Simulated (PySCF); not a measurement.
**UHF/x2c-TZVPPall (sfX2C) run of CH5Ge (SMILES [CH2][GeH3])**

What is the vertical doublet–quartet gap of CH5Ge at UHF/x2c-TZVPPall (sfX2C)? Input form: a Python script.

Program for the calculation: PySCF 2.14.0.

## 1. The structure to begin with

CH5Ge: 7 atoms, total charge 0, spin state doublet. SMILES: `[CH2][GeH3]`. The shape is that of a PBE0-D4/def2-TZVP optimisation.

Bond lengths: C1–Ge2 1.919 Å, C1–H3 1.084 Å, C1–H4 1.084 Å, Ge2–H5 1.538 Å, Ge2–H6 1.543 Å, Ge2–H7 1.537 Å. Angles: C1–Ge2–H5 110.1°, C1–Ge2–H6 110.8°, C1–Ge2–H7 110.0°, Ge2–C1–H3 122.0°, Ge2–C1–H4 122.0°, H5–Ge2–H6 108.0°, H5–Ge2–H7 109.6°, H6–Ge2–H7 108.2°, H3–C1–H4 116.0°.

## 2. A single-point energy at UHF/x2c-TZVPPall (sfX2C)

File calc.py:

```python
from pyscf import gto

molecule = gto.M(
    atom='''
C     -0.235900    -1.139500     0.109200
Ge     0.174700     0.724600    -0.092900
H     -1.173800    -1.561300    -0.234100
H      0.439600    -1.826300     0.606600
H     -0.432200     1.260700    -1.400600
H     -0.409600     1.545200     1.075500
H      1.698500     0.928700    -0.109300
''',
    basis='x2c-tzvppall',
    spin=1,
    charge=0,
    max_memory=1860,
    verbose=3,
)

hf = molecule.UHF()
hf = hf.sfx2c1e()
hf.conv_tol = 1e-10
hf.kernel()
if not hf.converged:
    hf = hf.newton().run(hf.mo_coeff, hf.mo_occ)

e_tot = hf.e_tot
print('E = %.10f Eh' % e_tot)
```

On the command line:

```bash
$ OMP_NUM_THREADS=1 python calc.py
```

The log of the run:

```text
converged SCF energy = -2137.85180907504  <S^2> = 0.76332151  2S+1 = 2.0132774
E = -2137.8518090750 Eh
```

Run time: 14 s. Hardware: 1 thread of Arm Neoverse V1, shared host; peak memory 0.64 GiB.

## 3. The quartet at the same level

File calc.py:

```python
from pyscf import gto, scf

system = gto.M(
    atom='''
C     -0.445786    -2.153343     0.206358
Ge     0.330135     1.369296    -0.175556
H     -2.218161    -2.950429    -0.442385
H      0.830724    -3.451207     1.146308
H     -0.816740     2.382378    -2.646750
H     -0.774032     2.920005     2.032400
H      3.209700     1.754989    -0.206547
''',
    unit='bohr',
    basis='x2c-tzvppall',
    verbose=4,
    spin=3,
    max_memory=1860,
    charge=0,
)

calc0 = scf.UHF(system)
calc0 = calc0.x2c()
calc0.conv_tol = 1e-10
calc0.kernel()
if not calc0.converged:
    calc0 = calc0.newton().run(calc0.mo_coeff, calc0.mo_occ)

e_tot = calc0.e_tot
print(f'total energy: {e_tot:.8f} hartree')
```

On the command line:

```bash
$ OMP_NUM_THREADS=1 python calc.py
```

The log of the run:

```text
PySCF version 2.14.0

[... 52 lines left out ...]
[... the frontier-level lines of each cycle are left out ...]
[... 11 lines left out ...]
[... 11 lines left out ...]
[... 11 lines left out ...]
[... 11 lines left out ...]
[... 11 lines left out ...]
[... 11 lines left out ...]
[... 11 lines left out ...]
[... 5 lines left out ...]

cycle= 17 E= -2137.54761023867  delta_E= -1.06e-09  |g|= 5.28e-06  |ddm|= 0.000929


cycle= 18 E= -2137.5476102389  delta_E= -2.32e-10  |g|= 3.09e-06  |ddm|= 0.00039


cycle= 19 E= -2137.54761023898  delta_E= -7.82e-11  |g|= 1.36e-06  |ddm|= 0.000275


Extra cycle  E= -2137.54761023898  delta_E= -4.55e-12  |g|= 1.05e-06  |ddm|= 2.73e-05
converged SCF energy = -2137.54761023898  <S^2> = 3.7644904  2S+1 = 4.0072386
total energy: -2137.54761024 hartree
```

Wall time 18 s (1 thread of Arm Neoverse V1, shared host); peak memory 0.63 GiB.

## 4. Outcome

Level: UHF/x2c-TZVPPall (sfX2C).

```
                                        quantity           value
                           doublet: total energy  -2137.85181 Eh
                          doublet: dipole moment          0.59 D
     doublet: HOMO energy (highest over α and β)       -10.36 eV
      doublet: LUMO energy (lowest over α and β)         2.27 eV
                                   doublet: ⟨S²⟩           0.763
                           quartet: total energy  -2137.54761 Eh
                          quartet: dipole moment          3.63 D
     quartet: HOMO energy (highest over α and β)        -2.92 eV
                                   quartet: ⟨S²⟩           3.764
vertical energy of the quartet above the doublet        8.278 eV
```

**Reading.** At this shape the quartet lies 8.28 eV (191 kcal/mol) above the doublet. Mulliken charges (doublet) run from -0.30 on C1 to +0.31 on Ge2; they depend strongly on the basis.
